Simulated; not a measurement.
# Fe3Se4: the cost of one run

Program: an electronic-structure code. Level of theory: DFT PBE, scalar-relativistic, plane waves, PAW. These are calculated values, not measurements.

These runs use a low cutoff (300 eV) and a coarse mesh on purpose, to show what cheap settings give: their numbers aren't properties of the material.

## 1. The starting structure

Symmetry: C2/m, No. 12, monoclinic system. Conventional cell: a = 12.704 Å, b = 3.541 Å, c = 6.208 Å, α = 90.00°, β = 117.43°, γ = 90.00°. Fe (site symmetry m) has 6 Se at 2.42 to 2.61 Å as nearest neighbours. Fe (site symmetry 2/m) is surrounded by 6 Se at 2.47 to 2.54 Å. Se (site symmetry m) has 4 Fe at 2.42 to 2.47 Å as nearest neighbours. Around Se (site symmetry m) lie 5 Fe at 2.54 to 2.61 Å.

Coordinates:

```
Fe Se
1.0
     6.35184   -1.77050    0.00000
     6.35184    1.77050    0.00000
    -2.85987    0.00000    5.51003
Fe Se
3 4
Direct
  0.24290 0.24290 0.19980
  0.75710 0.75710 0.80020
  0.50000 0.50000 0.50000
  0.38890 0.38890 0.05230
  0.61110 0.61110 0.94770
  0.86230 0.86230 0.52530
  0.13770 0.13770 0.47470
```

The moments start at Fe 5.00 μB.

## 2. First run, at the start cell

input.yaml

```yaml
crystal:
  lattice:
    - [6.3518417923, -1.7705, 0.0]
    - [6.3518417923, 1.7705, 0.0]
    - [-2.8598744267, 0.0, 5.5100256137]
  atoms:
    - { symbol: Fe, position: [0.2429, 0.2429, 0.1998], spin: 5.0 }
    - { symbol: Fe, position: [0.7571, 0.7571, 0.8002], spin: 5.0 }
    - { symbol: Fe, position: [0.5, 0.5, 0.5], spin: 5.0 }
    - { symbol: Se, position: [0.3889, 0.3889, 0.0523] }
    - { symbol: Se, position: [0.6111, 0.6111, 0.9477] }
    - { symbol: Se, position: [0.8623, 0.8623, 0.5253] }
    - { symbol: Se, position: [0.1377, 0.1377, 0.4747] }
basis:
  ecutwfc: 300
  ecutrho_ratio: 4
kpoints:
  mp_grid: { grid: [6, 6, 4] }
hamiltonian:
  xc: pbe
scf:
  occupations: { method: gaussian, width: 0.05 }
output:
  forces: true
  stress: true
  eigenvalues: true
  populations: true
magnetization:
  spin_polarized: true
relax:
  f_tol: 0.01
  max_steps: 60
  cell: { stress_tol: 0.04 }
```

Run with:

```bash
$ dft run input.yaml --threads 2 --pin off --max-ram 5120MiB --backend cpu --events-out ev --progress --plain --runs-dir out
```

What time and memory should one allow on 2 threads of Intel Xeon Platinum 8259CL at 2.50GHz (Skylake/Cascade Lake), shared host?

About 17 min, with a peak of 0.81 GiB.
